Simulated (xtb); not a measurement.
# C4H7Si− (SMILES [SiH2-]C1C=CC1) at GFN2-xTB

What is the vertical singlet–triplet gap of C4H7Si− at GFN2-xTB? 

The calculation is run with xtb 6.7.1.

5 further runs of the same task are left out: 3 that didn't finish, 2 set aside as unsound or not needed.

## Step 1: Starting point

C4H7Si−: 12 atoms, total charge -1, spin state singlet. As SMILES, `[SiH2-]C1C=CC1`. The coordinates come from a GFN2-xTB relaxation. This is one conformer, not always the lowest.

Bond lengths: Si1–C2 1.917 Å, C2–C3 1.481 Å, C3–C4 1.339 Å, C2–C5 1.544 Å, C4–C5 1.503 Å, Si1–H6 1.486 Å, Si1–H7 1.481 Å, C2–H8 1.096 Å, C3–H9 1.083 Å, C4–H10 1.084 Å, C5–H11 1.093 Å, C5–H12 1.097 Å. Some angles: Si1–C2–C3 113.9°, Si1–C2–C5 114.0°, C3–C2–C5 86.2°, C2–C3–C4 94.6°, C3–C4–C5 93.2°, C2–C5–C4 85.8°, Si1–C2–H8 109.9°, C3–C2–H8 116.1°, C5–C2–H8 115.1°, C2–Si1–H6 101.0°.

## Step 2: Energy and gradient at GFN2-xTB

The input, xtb.inp:

```
$chrg -1
$spin 0
$end
```

The input, coord:

```
$coord
      0.569128816954      2.168366241702      3.137568976500  si
     -1.159441463764     -0.004932185185      0.812204288364  c
     -0.871692866767      0.744627682148     -1.868920239994  c
      0.562212419337     -1.247181447731     -2.481909600300  c
      0.335180722725     -2.408512637619      0.100098792821  c
     -0.849790940983      4.564803529385      2.784511444636  h
      2.933100609815      2.729255852752      1.750094261277  h
     -3.096996556604     -0.336446839228      1.463082657469  h
     -1.458906362734      2.416959713396     -2.892792751577  h
      1.674278449157     -1.785318756240     -4.114992019940  h
      2.108726485209     -2.666309075541      1.125124037341  h
     -0.745818209606     -4.175293180577      0.185930153402  h
$end
```

Launch:

```sh
xtb coord -I xtb.inp --grad --json | tee xtb.out
```

The program printed:

```text
* xtb version 6.7.1
[...]
          :  # basis functions                  33          :
[...]
          :  # electrons                        28          :
[...]
          :  Hamiltonian                  GFN2-xTB          :
[...]
          :  net charge                         -1          :
          :  unpaired electrons                  0          :
[...]
   *** convergence criteria satisfied after 13 iterations ***
[...]
         ::                     SUMMARY                     ::
         :::::::::::::::::::::::::::::::::::::::::::::::::::::
         :: total energy             -13.913901820159 Eh    ::
         :: gradient norm              0.000459797674 Eh/a0 ::
         :: HOMO-LUMO gap              1.637057394689 eV    ::
         ::.................................................::
         :: SCC energy               -14.117906642107 Eh    ::
         :: -> isotropic ES            0.102811880187 Eh    ::
         :: -> anisotropic ES          0.003542534801 Eh    ::
         :: -> anisotropic XC         -0.001581869261 Eh    ::
         :: -> dispersion             -0.010742309818 Eh    ::
         :: repulsion energy           0.204004821949 Eh    ::
         :: add. restraining           0.000000000000 Eh    ::
         :: total charge              -1.000000000000 e     ::
         :::::::::::::::::::::::::::::::::::::::::::::::::::::
[...]
        14        2.0000           -0.0805505              -2.1919 (HOMO)
        15                         -0.0203898              -0.5548 (LUMO)
[...]
     #   Z          covCN         q      C6AA      α(0)
     1  14 si       2.722    -0.019   199.801    31.043
     2   6 c        4.088    -0.086    22.059     6.671
     3   6 c        3.252    -0.042    27.937     8.553
     4   6 c        3.224    -0.086    29.333     8.802
     5   6 c        4.159    -0.036    21.137     6.530
     6   1 h        0.912    -0.244    14.824     6.023
     7   1 h        0.913    -0.238    14.150     5.884
     8   1 h        0.924    -0.083     5.016     3.502
     9   1 h        0.925    -0.046     4.001     3.128
    10   1 h        0.925    -0.057     4.269     3.231
    11   1 h        0.924    -0.023     3.483     2.918
    12   1 h        0.924    -0.039     3.831     3.061
[...]
molecular dipole:
                 x           y           z       tot (Debye)
 q only:       -0.213      -1.398      -0.724
   full:       -0.445      -1.479      -2.173       6.777
molecular quadrupole (traceless):
[...]
          | TOTAL ENERGY              -13.913901820159 Eh   |
          | GRADIENT NORM               0.000459797674 Eh/α |
          | HOMO-LUMO GAP               1.637057394689 eV   |
           -------------------------------------------------
[...]
```

Standard error:

```text
normal termination of xtb
```

It took 0.029 s on 1 thread of Intel Xeon Platinum 8488C (Sapphire Rapids), shared host.

## Step 3: The triplet at the same level

The input, mol.xyz:

```xyz
12

Si     0.30117000     1.14745000     1.66033000
C     -0.61355000    -0.00261000     0.42980000
C     -0.46128000     0.39404000    -0.98899000
C      0.29751000    -0.65998000    -1.31337000
C      0.17737000    -1.27453000     0.05297000
H     -0.44969000     2.41559000     1.47350000
H      1.55213000     1.44426000     0.92611000
H     -1.63886000    -0.17804000     0.77423000
H     -0.77202000     1.27900000    -1.53080000
H      0.88599000    -0.94475000    -2.17756000
H      1.11589000    -1.41095000     0.59539000
H     -0.39467000    -2.20947000     0.09839000
```

Launch:

```sh
xtb --gfn2 -c -1 -u 2 --grad -P 1 -- mol.xyz > out.txt
```

The program printed:

```text
* xtb version 6.7.1
[...]
          :  # basis functions                  33          :
[...]
          :  # electrons                        28          :
[...]
          :  Hamiltonian                  GFN2-xTB          :
[...]
          :  net charge                         -1          :
          :  unpaired electrons                  2          :
[...]
   *** convergence criteria satisfied after 17 iterations ***
[...]
         ::                     SUMMARY                     ::
         :::::::::::::::::::::::::::::::::::::::::::::::::::::
         :: total energy             -13.814406770865 Eh    ::
         :: gradient norm              0.090099960194 Eh/a0 ::
         :: HOMO-LUMO gap              0.426665467688 eV    ::
         ::.................................................::
         :: SCC energy               -14.018411592820 Eh    ::
         :: -> isotropic ES            0.112065351894 Eh    ::
         :: -> anisotropic ES          0.004620721173 Eh    ::
         :: -> anisotropic XC          0.007040116304 Eh    ::
         :: -> dispersion             -0.010659300219 Eh    ::
         :: repulsion energy           0.204004821954 Eh    ::
         :: add. restraining           0.000000000000 Eh    ::
         :: total charge              -1.000000000000 e     ::
         :::::::::::::::::::::::::::::::::::::::::::::::::::::
[...]
        15        0.9997            0.0212782               0.5790 (HOMO)
        16        0.0003            0.0369578               1.0057 (LUMO)
[...]
     #   Z          covCN         q      C6AA      α(0)
     1  14 Si       2.722     0.144   191.477    30.390
     2   6 C        4.088    -0.088    22.084     6.675
     3   6 C        3.252    -0.116    29.766     8.829
     4   6 C        3.224    -0.144    30.828     9.024
     5   6 C        4.159    -0.029    20.997     6.508
     6   1 H        0.912    -0.211    11.655     5.340
     7   1 H        0.913    -0.183     9.601     4.847
     8   1 H        0.924    -0.075     4.774     3.417
     9   1 H        0.925    -0.092     5.282     3.594
    10   1 H        0.925    -0.094     5.354     3.618
    11   1 H        0.924    -0.054     4.192     3.202
    12   1 H        0.924    -0.059     4.315     3.249
[...]
molecular dipole:
                 x           y           z       tot (Debye)
 q only:       -0.023      -0.626       0.513
   full:       -0.193      -0.980      -0.387       2.723
molecular quadrupole (traceless):
[...]
          | TOTAL ENERGY              -13.814406770865 Eh   |
          | GRADIENT NORM               0.090099960194 Eh/α |
          | HOMO-LUMO GAP               0.426665467688 eV   |
           -------------------------------------------------
[...]
```

Standard error:

```text
normal termination of xtb
```

Run time: 0.033 s. Hardware: 1 thread of Intel Xeon Platinum 8488C (Sapphire Rapids), shared host.

## Step 4: Results

Level: GFN2-xTB.

```
                                        quantity          value
                           singlet: total energy   -13.91390 Eh
                            singlet: HOMO energy       -2.19 eV
                            singlet: LUMO energy       -0.55 eV
                          singlet: HOMO–LUMO gap        1.64 eV
                      singlet: dispersion energy  -28.20 kJ/mol
               singlet: largest force on an atom     0.013 eV/Å
         singlet: mean polarisability (D4 model)     89.3 bohr³
                           triplet: total energy   -13.81441 Eh
            triplet: HOMO energy (partly filled)        0.58 eV
                            triplet: LUMO energy        1.01 eV
                      triplet: dispersion energy  -27.99 kJ/mol
               triplet: largest force on an atom     3.131 eV/Å
         triplet: mean polarisability (D4 model)     88.7 bohr³
vertical energy of the triplet above the singlet       2.707 eV
```

In words: The method runs without spin polarisation, so open shells lack the exchange term that lowers high spin: such gaps come out too high and can have the wrong sign. At this shape the triplet lies 2.71 eV (261 kJ/mol) above the singlet. Mulliken charges (triplet) run from -0.21 on H6 to +0.14 on Si1. The HOMO (triplet) lies at positive energy, 0.58 eV: the electron is unbound at this level or held by a compact basis; values depend on the basis.
